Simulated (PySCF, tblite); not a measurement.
# C6H14AsN: geometry, infrared bands and NMR shifts

Aim: predict the infrared bands and NMR shifts of C6H14AsN (`[H]/N=C\[C@@H](C[AsH2])CCC`).

Programs: tblite 0.8.0 and PySCF 2.14.0, with density-fitted response routines of our own. Each step states its level of theory. These are calculated values for one molecule in the gas phase, unless marked as measured. Atoms count from 0, in the outputs and in this text.

## (1) The starting structure

22 atoms, charge 0, multiplicity 1; geometry from: force field or distance geometry start.

Bonds of the start (Å): C0–C1 1.50, C1–C2 1.52, C2–C3 1.48, C3–C4 1.51, C4–N5 1.27, C3–C6 1.50, C6–As7 1.94, C0–H8 1.12, C0–H9 1.12, C0–H10 1.10, C1–H11 1.12, C1–H12 1.11, C2–H13 1.12, C2–H14 1.11, C3–H15 1.12, C4–H16 1.08, N5–H17 1.05, C6–H18 1.13, C6–H19 1.10, As7–H20 1.55, As7–H21 1.55.

## (2) Optimising the geometry with GFN2-xTB

The job: settings as JSON, then the geometry in Å.

```
{"job": {"kind": "relax", "xc": "GFN2-xTB", "basis": "xTB"}, "charge": 0, "multiplicity": 1}
C     -2.982600     0.588000     0.258500
C     -1.753800    -0.254700     0.399600
C     -0.495500     0.465500    -0.057100
C      0.660700    -0.441000     0.118700
C      0.417800    -1.691300    -0.690100
N      1.186900    -2.684100    -0.472000
C      1.965000     0.095800    -0.389300
As     2.581100     1.752200     0.416500
H     -2.754200     1.506400    -0.340000
H     -3.774500    -0.026100    -0.237700
H     -3.381600     0.914400     1.233700
H     -1.642000    -0.621500     1.448000
H     -1.911300    -1.146600    -0.238400
H     -0.376800     1.318600     0.654800
H     -0.611400     0.892800    -1.070300
H      0.806600    -0.751800     1.182000
H     -0.360000    -1.740900    -1.437400
H      1.945400    -2.637800     0.248800
H      2.743400    -0.692500    -0.187400
H      1.908400     0.205800    -1.478200
H      4.098000     1.973000     0.178900
H      1.720200     2.995100     0.056800
```

Started as:

```sh
$ OMP_NUM_THREADS=1 python probes_run.py task.json out
```

This one command runs all jobs of the session in turn.

The log of the run:

```text
step      E/eV     max force
  0    -684.93558    3.941
  1    -685.43610    3.010
  2    -685.87039    1.789
  3    -686.09728    1.259
  4    -686.21469    1.012
  5    -686.31804    0.850
  6    -686.41645    0.882
  7    -686.47502    0.658
  8    -686.50464    0.457
  9    -686.52118    0.376
 10    -686.53464    0.289
 11    -686.54726    0.296
 12    -686.55819    0.362
 13    -686.56935    0.326
 14    -686.57930    0.285
 15    -686.58654    0.180
 16    -686.59083    0.134
 17    -686.59390    0.127
 18    -686.59663    0.116
 19    -686.59914    0.123
 20    -686.60184    0.120
 21    -686.60531    0.170
 22    -686.60989    0.198
 23    -686.61526    0.173
 24    -686.62027    0.146
 25    -686.62431    0.157
 26    -686.62787    0.160
 27    -686.63159    0.137
 28    -686.63567    0.137
 29    -686.63978    0.143
 30    -686.64372    0.180
 31    -686.64772    0.163
 32    -686.65202    0.161
 33    -686.65654    0.140
 34    -686.66121    0.156
 35    -686.66619    0.188
 36    -686.67197    0.164
 37    -686.67692    0.218
 38    -686.67950    0.367
 39    -686.68733    0.166
 40    -686.69236    0.131
 41    -686.69712    0.134
 42    -686.70130    0.183
 43    -686.70549    0.180
 44    -686.70984    0.145
 45    -686.71364    0.118
 46    -686.71889    0.170
 47    -686.72282    0.166
 48    -686.72944    0.156
 49    -686.73431    0.146
 50    -686.73819    0.128
 51    -686.73973    0.184
 52    -686.74340    0.124
 53    -686.74567    0.092
 54    -686.74734    0.076
 55    -686.74857    0.072
 56    -686.74983    0.061
 57    -686.75100    0.063
 58    -686.75211    0.060
 59    -686.75312    0.071
 60    -686.75395    0.051
 61    -686.75455    0.048
 62    -686.75503    0.044
 63    -686.75548    0.049
 64    -686.75589    0.047
 65    -686.75625    0.037
 66    -686.75655    0.040
 67    -686.75685    0.037
 68    -686.75718    0.046
 69    -686.75751    0.052
 70    -686.75782    0.045
 71    -686.75812    0.044
 72    -686.75843    0.037
 73    -686.75876    0.033
 74    -686.75907    0.038
 75    -686.75933    0.034
 76    -686.75951    0.025
 77    -686.75963    0.021
 78    -686.75973    0.024
 79    -686.75985    0.025
 80    -686.75999    0.033
 81    -686.76016    0.029
 82    -686.76030    0.024
 83    -686.76041    0.022
 84    -686.76050    0.026
 85    -686.76058    0.024
 86    -686.76068    0.023
 87    -686.76079    0.028
 88    -686.76091    0.026
 89    -686.76104    0.026
 90    -686.76115    0.027
 91    -686.76124    0.025
 92    -686.76132    0.020
 93    -686.76140    0.021
 94    -686.76151    0.027
 95    -686.76163    0.021
 96    -686.76175    0.020
 97    -686.76183    0.018
 98    -686.76190    0.017
 99    -686.76199    0.022
100    -686.76209    0.024
101    -686.76221    0.024
102    -686.76230    0.022
103    -686.76239    0.020
104    -686.76249    0.023
105    -686.76258    0.022
106    -686.76266    0.018
107    -686.76272    0.019
108    -686.76278    0.023
109    -686.76286    0.028
110    -686.76293    0.030
111    -686.76299    0.017
112    -686.76304    0.016
113    -686.76307    0.014
114    -686.76311    0.019
115    -686.76314    0.016
116    -686.76316    0.009
```

The steps of the relaxation: (not every step is listed)

| step | energy from step 0 (eV) | largest force (eV/Å) |
| --- | --- | --- |
| 0 | 0.0000 | 3.9406 |
| 1 | -0.5005 | 3.0098 |
| 2 | -0.9348 | 1.7895 |
| 3 | -1.1617 | 1.2590 |
| 4 | -1.2791 | 1.0123 |
| 5 | -1.3825 | 0.8501 |
| 6 | -1.4809 | 0.8821 |
| 7 | -1.5394 | 0.6576 |
| 8 | -1.5691 | 0.4567 |
| 18 | -1.6611 | 0.1160 |
| 28 | -1.7001 | 0.1373 |
| 38 | -1.7439 | 0.3666 |
| 48 | -1.7939 | 0.1555 |
| 58 | -1.8165 | 0.0600 |
| 68 | -1.8216 | 0.0458 |
| 78 | -1.8242 | 0.0236 |
| 88 | -1.8253 | 0.0257 |
| 98 | -1.8263 | 0.0167 |
| 108 | -1.8272 | 0.0227 |
| 111 | -1.8274 | 0.0170 |
| 112 | -1.8275 | 0.0155 |
| 113 | -1.8275 | 0.0145 |
| 114 | -1.8275 | 0.0193 |
| 115 | -1.8276 | 0.0162 |
| 116 | -1.8276 | 0.0095 |

Distances of close pairs at the start and the end, largest changes first:

| bond | before (Å) | after (Å) | change (Å) |
| --- | --- | --- | --- |
| C6–As7 | 1.942 | 1.994 | +0.052 |
| As7–H21 | 1.554 | 1.503 | -0.051 |
| As7–H20 | 1.551 | 1.501 | -0.050 |
| C2–C3 | 1.480 | 1.529 | +0.050 |
| C3–C6 | 1.499 | 1.532 | +0.033 |
| C0–H8 | 1.120 | 1.088 | -0.032 |
| C0–H9 | 1.118 | 1.087 | -0.031 |
| C6–H18 | 1.126 | 1.095 | -0.031 |

The next job starts from the end point, and lists it.

## (3) Harmonic vibrations with GFN2-xTB

The job: settings as JSON, then the geometry in Å.

```
{"job": {"kind": "ir", "xc": "GFN2-xTB", "basis": "xTB"}, "charge": 0, "multiplicity": 1}
C     -2.947984     0.601313     0.307508
C     -1.736835    -0.319210     0.387874
C     -0.454170     0.398987    -0.023433
C      0.777914    -0.499952     0.087351
C      0.643500    -1.699799    -0.808160
N      0.809015    -2.909210    -0.525587
C      2.053661     0.244034    -0.319529
As     2.389845     1.865829     0.790905
H     -3.084351     0.964749    -0.708642
H     -3.849217     0.072483     0.607199
H     -2.818950     1.459624     0.963436
H     -1.629548    -0.689745     1.410252
H     -1.891905    -1.183923    -0.262308
H     -0.307319     1.273088     0.626136
H     -0.548612     0.757954    -1.052173
H      0.880370    -0.837118     1.129170
H      0.403331    -1.478340    -1.846207
H      1.037671    -3.093450     0.452192
H      2.910851    -0.425520    -0.189284
H      2.007717     0.515857    -1.376985
H      3.671047     2.187342     0.078125
H      1.673558     2.814391    -0.129474
```

The log of the run:

```text
mode    cm-1     km/mol
  1      54.1      1.20
  2      59.8      0.36
  3      76.4      1.13
  4      84.2      0.65
  5     137.6      0.88
  6     166.0      0.56
  7     207.3      0.59
  8     233.2      0.48
  9     247.1      3.55
 10     329.3      0.85
 11     352.5      3.41
 12     417.2      2.69
 13     531.4      4.41
 14     589.5     42.05
 15     679.4      6.68
 16     730.6     74.58
 17     772.5     18.30
 18     790.8     12.92
 19     833.4     43.89
 20     879.0      4.41
 21     942.2      9.76
 22     976.5      2.69
 23    1027.0    146.87
 24    1030.9     16.53
 25    1072.5      2.63
 26    1088.1     34.84
 27    1097.2      9.94
 28    1101.0      1.46
 29    1122.5      8.29
 30    1141.9      3.21
 31    1202.1      3.30
 32    1216.1     41.89
 33    1244.2     28.21
 34    1272.4      0.21
 35    1280.2      3.99
 36    1303.8      2.64
 37    1324.2     10.15
 38    1348.3     45.70
 39    1364.4      4.62
 40    1416.9      1.95
 41    1453.7      0.66
 42    1472.1      0.01
 43    1497.2      0.29
 44    1503.5      3.28
 45    1505.3      1.83
 46    1745.4    209.77
 47    1918.7    809.05
 48    1939.8    611.47
 49    2879.0     34.02
 50    2887.0     86.34
 51    2918.3     55.06
 52    2943.1     19.04
 53    2955.6     24.59
 54    2967.5     51.93
 55    2980.2     30.68
 56    2987.8     67.20
 57    3031.5     51.98
 58    3035.5     43.15
 59    3043.4     33.38
 60    3296.9     25.67
```

Which atoms move in the most intense modes:

| cm⁻¹ | km/mol | atoms |
| --- | --- | --- |
| 731 | 74.6 | H20 81 % |
| 1027 | 146.9 | H21 50 %, H20 48 % |
| 1745 | 209.8 | C4 58 %, N5 39 % |
| 1919 | 809.0 | H21 90 % |
| 1940 | 611.5 | H20 91 % |
| 2887 | 86.3 | H13 68 %, H15 24 % |
| 2918 | 55.1 | H18 84 % |
| 2988 | 67.2 | H16 91 % |

## (4) Shielding tensors: PBE0/pcSseg-1

Same as in step 3 but for these lines:

```diff
@@ -1,2 +1,2 @@
-{"job": {"kind": "ir", "xc": "GFN2-xTB", "basis": "xTB"}, "charge": 0, "multiplicity": 1}
+{"job": {"kind": "nmr", "xc": "PBE0", "basis": "pcSseg-1"}, "charge": 0, "multiplicity": 1}
 C     -2.947984     0.601313     0.307508
```

Level: GIAO PBE0/pcSseg-1 NMR shielding, non-relativistic, gas phase.

The log of the run:

```text
coarse grid: 78144 points
cycle   1  E = -2526.6931303982  dE = -1.327e-01  |g| = 8.127e-01  |ddm| = 4.131e+00
cycle   2  E = -2526.6629856836  dE =  3.014e-02  |g| = 7.743e-01  |ddm| = 1.090e+00
cycle   3  E = -2526.7545842218  dE = -9.160e-02  |g| = 2.132e-01  |ddm| = 7.337e-01
cycle   4  E = -2526.7630947146  dE = -8.510e-03  |g| = 7.952e-02  |ddm| = 1.930e-01
cycle   5  E = -2526.7643875154  dE = -1.293e-03  |g| = 1.263e-02  |ddm| = 7.999e-02
cycle   6  E = -2526.7644299033  dE = -4.239e-05  |g| = 4.049e-03  |ddm| = 1.734e-02
cycle   7  E = -2526.7644338437  dE = -3.940e-06  |g| = 9.586e-04  |ddm| = 4.362e-03
final grid: 166528 points
cycle   8  E = -2526.7645997826  dE = -5.436e-08  |g| = 1.221e-03  |ddm| = 3.753e-03
cycle   9  E = -2526.7645994498  dE =  3.328e-07  |g| = 1.698e-03  |ddm| = 2.636e-03
cycle  10  E = -2526.7646001589  dE = -7.090e-07  |g| = 1.732e-04  |ddm| = 1.495e-03
cycle  11  E = -2526.7646001655  dE = -6.676e-09  |g| = 3.861e-05  |ddm| = 1.656e-04
cycle  12  E = -2526.7646001658  dE = -2.774e-10  |g| = 1.137e-05  |ddm| = 4.386e-05
converged SCF energy = -2526.7646001658

GIAO shielding tensors (ppm)
atom      isotropic    diamagn.    paramagn.     s11        s22        s33       span
  0 C      169.942     245.189     -75.247    158.825    162.988    188.012     29.188
  1 C      160.129     248.244     -88.115    149.147    160.092    171.148     22.001
  2 C      147.692     252.433    -104.741    132.259    141.947    168.870     36.611
  3 C      129.861     249.706    -119.844    114.507    125.843    149.234     34.727
  4 C        4.203     253.633    -249.430   -117.918     21.323    109.204    227.122
  5 N      -91.791     321.605    -413.396   -414.253    -78.254    217.135    631.389
  6 C      164.410     248.333     -83.923    143.004    165.024    185.201     42.197
  7 As    1748.976    2874.153   -1125.177   1619.389   1686.648   1940.892    321.503
  8 H       30.803      29.199       1.604     26.521     29.087     36.801     10.281
  9 H       30.435      27.097       3.338     25.576     27.471     38.258     12.682
 10 H       30.766      29.168       1.598     26.317     29.514     36.468     10.150
 11 H       30.632      32.657      -2.025     25.429     30.936     35.532     10.103
 12 H       30.305      32.314      -2.009     24.624     31.428     34.862     10.238
 13 H       30.348      34.656      -4.308     23.843     31.356     35.846     12.003
 14 H       30.677      35.127      -4.450     26.656     31.782     33.594      6.938
 15 H       30.082      35.222      -5.140     27.254     30.149     32.845      5.590
 16 H       24.218      31.346      -7.129     20.202     23.536     28.914      8.712
 17 H       21.093      35.036     -13.943     10.433     25.491     27.357     16.924
 18 H       30.388      30.934      -0.546     23.692     30.054     37.416     13.724
 19 H       29.473      31.721      -2.248     23.917     29.161     35.341     11.425
 20 H       28.668      28.446       0.222     21.327     23.721     40.955     19.629
 21 H       28.677      29.553      -0.876     20.794     25.716     39.520     18.726
```

Wall time 2 min (1 thread of Arm Neoverse N1, shared host); peak memory 1 GiB.

The references, computed at this level on geometries of the same kind, shield at (ppm): ¹H TMS 31.72, ¹³C TMS 186.9, ¹⁵N NH3 267.7, ⁷⁵As AsH3 1989. Their shielding less the atom's gives the shift. The references are single molecules in the gas phase, so shifts against H2O, NH3, PH3, H3PO4 or CFCl3 are not on the usual liquid scales and can be off by tens of ppm. Shifts against hydride references such as AlH4− lie on their own scale. Atoms listed in one row are averaged.

| atoms | environment | σ (ppm) | δ (ppm) |
| --- | --- | --- | --- |
| C4 | carbon bonded to C, N, H | 4.2 | 182.7 |
| C3 | carbon bonded to 3 C, H | 129.9 | 57.1 |
| C2 | carbon bonded to 2 C, 2 H | 147.7 | 39.2 |
| C1 | carbon bonded to 2 C, 2 H | 160.1 | 26.8 |
| C6 | carbon bonded to C, As, 2 H | 164.4 | 22.5 |
| C0 | carbon bonded to C, 3 H | 169.9 | 17.0 |
| H17 | hydrogen on a nitrogen bonded to C | 21.09 | 10.62 |
| H16 | hydrogen on a carbon bonded to C, N | 24.22 | 7.50 |
| H20, H21 | hydrogen on an arsenic bonded to C | 28.67 | 3.04 |
| H19 | hydrogen on a carbon bonded to C, As | 29.47 | 2.24 |
| H15 | hydrogen on a carbon bonded to 3 C | 30.08 | 1.63 |
| H12 | hydrogen on a carbon bonded to 2 C | 30.30 | 1.41 |
| H13 | hydrogen on a carbon bonded to 2 C | 30.35 | 1.37 |
| H18 | hydrogen on a carbon bonded to C, As | 30.39 | 1.33 |
| H11 | hydrogen on a carbon bonded to 2 C | 30.63 | 1.08 |
| H8, H9, H10 | hydrogen on a carbon bonded to C | 30.67 | 1.05 |
| H14 | hydrogen on a carbon bonded to 2 C | 30.68 | 1.04 |
| N5 | nitrogen bonded to C, H | -91.8 | 359.5 |
| As7 | arsenic bonded to C, 2 H | 1749 | 240 |

Charges from the same density, by scheme (e):

| atoms | Mulliken | IAO | Hirshfeld | ESP fit |
| --- | --- | --- | --- | --- |
| C0 | -0.25 | -0.42 | -0.12 | -0.40 |
| C1 | -0.27 | -0.25 | -0.07 | 0.23 |
| C2 | -0.21 | -0.25 | -0.07 | -0.31 |
| C3 | -0.33 | -0.14 | -0.03 | 0.23 |
| C4 | 0.10 | 0.05 | 0.06 | 0.18 |
| N5 | -0.33 | -0.43 | -0.24 | -0.71 |
| C6 | -0.30 | -0.42 | -0.12 | -0.27 |
| As7 | -0.02 | 0.20 | 0.13 | -0.19 |

Mayer bond orders: C0–C1 1.07, C1–C2 1.04, C2–C3 0.99, C3–C4 0.98, C4–N5 2.06, C3–C6 0.99, C6–As7 1.00.

Orbitals, density, ELF and potential are computed afterwards from the orbital file.

Frontier orbitals at PBE0/pcSseg-1, with the share of their density that lies nearest to each atom:

| orbital | energy (eV) | lies on |
| --- | --- | --- |
| HOMO | -7.19 | N5 53 %; C3 9 %; H17 9 % |
| LUMO | -0.14 | N5 28 %; C4 27 %; As7 10 % |

ELF in a plane through or near 10 of the atoms.

Values, 10 rows by 14 columns:
```
0.00 0.00 0.00 0.00 0.00 0.00 0.00 0.00 0.00 0.00 0.00 0.00 0.00 0.00
0.00 0.00 0.00 0.00 0.01 0.02 0.00 0.00 0.00 0.00 0.00 0.00 0.00 0.00
0.00 0.00 0.18 0.15 0.41 0.99 0.39 0.00 0.00 0.00 0.01 0.00 0.00 0.00
0.00 0.04 0.99 0.99 0.34 0.80 0.03 0.82 0.05 0.56 0.85 0.05 0.00 0.00
0.00 0.00 0.14 0.12 0.65 0.68 0.12 0.62 0.41 0.56 0.48 0.91 0.38 0.00
0.00 0.00 0.00 0.92 0.96 0.73 0.28 0.77 0.74 0.41 0.35 0.98 0.46 0.00
0.00 0.00 0.00 0.70 0.53 0.17 0.80 0.41 0.62 0.99 0.09 0.00 0.00 0.00
0.00 0.00 0.00 0.00 0.03 0.55 0.55 0.69 0.03 0.03 0.00 0.00 0.00 0.00
0.00 0.00 0.00 0.00 0.00 0.51 0.89 0.70 0.01 0.00 0.00 0.00 0.00 0.00
0.00 0.00 0.00 0.00 0.00 0.00 0.05 0.01 0.00 0.00 0.00 0.00 0.00 0.00
```
The map spans 13.0 Å across and 11.3 Å up, centred on the molecule. Atoms in the plane (x, y in Å): C0 (2.9, 0.8), C2 (0.4, 0.4), C3 (-0.7, -0.5), N5 (-0.7, -3.0), C6 (-2.1, 0.1), H9 (3.9, 0.3), H12 (1.9, -1.1), H18 (-2.9, -0.6), H20 (-3.8, 2.0), H21 (-1.8, 2.7).

On the surface of density 0.002 e/bohr³ the electrostatic potential runs from -1.92 V near N5 to 1.18 V near H17.

## (5) What came out

| quantity | value |
| --- | --- |
| strongest single infrared mode (GFN2-xTB) | 1919 cm⁻¹, 809 km/mol |
| zero-point energy (GFN2-xTB) | 115.4 kcal/mol |
| ¹³C shifts against TMS (PBE0/pcSseg-1) | 182.7, 57.1, 39.2, 26.8, 22.5, 17.0 ppm |
| ¹H shifts against TMS (PBE0/pcSseg-1, means over atoms taken as alike) | 10.62, 7.50, 3.04, 2.24, 1.63, 1.41, 1.37, 1.33, 1.08, 1.05, 1.04 ppm |
| ¹⁵N shifts against NH3 (PBE0/pcSseg-1) | 359.5 ppm |
| ⁷⁵As shifts against AsH3 (PBE0/pcSseg-1) | 240 ppm |
| surface potential, least and greatest | -1.92 V and 1.18 V |

**Reading.** Relaxing lowered the energy by 1.828 eV in 116 steps; the close pair that moved most is C6–As7, from 1.942 to 1.994 Å. No mode is imaginary among the 60: a minimum at this level. The strongest single mode, at 1919 cm⁻¹, moves mainly H21. Unscaled tight-binding wavenumbers are off by several per cent, some by more. Its intensities can rank the bands wrongly. At PBE0/pcSseg-1: The widest tensor belongs to N5: span 631 ppm, with a paramagnetic part of -413 ppm. Spin-orbit coupling is left out, which matters for shieldings and couplings at and beside the heavy atoms.
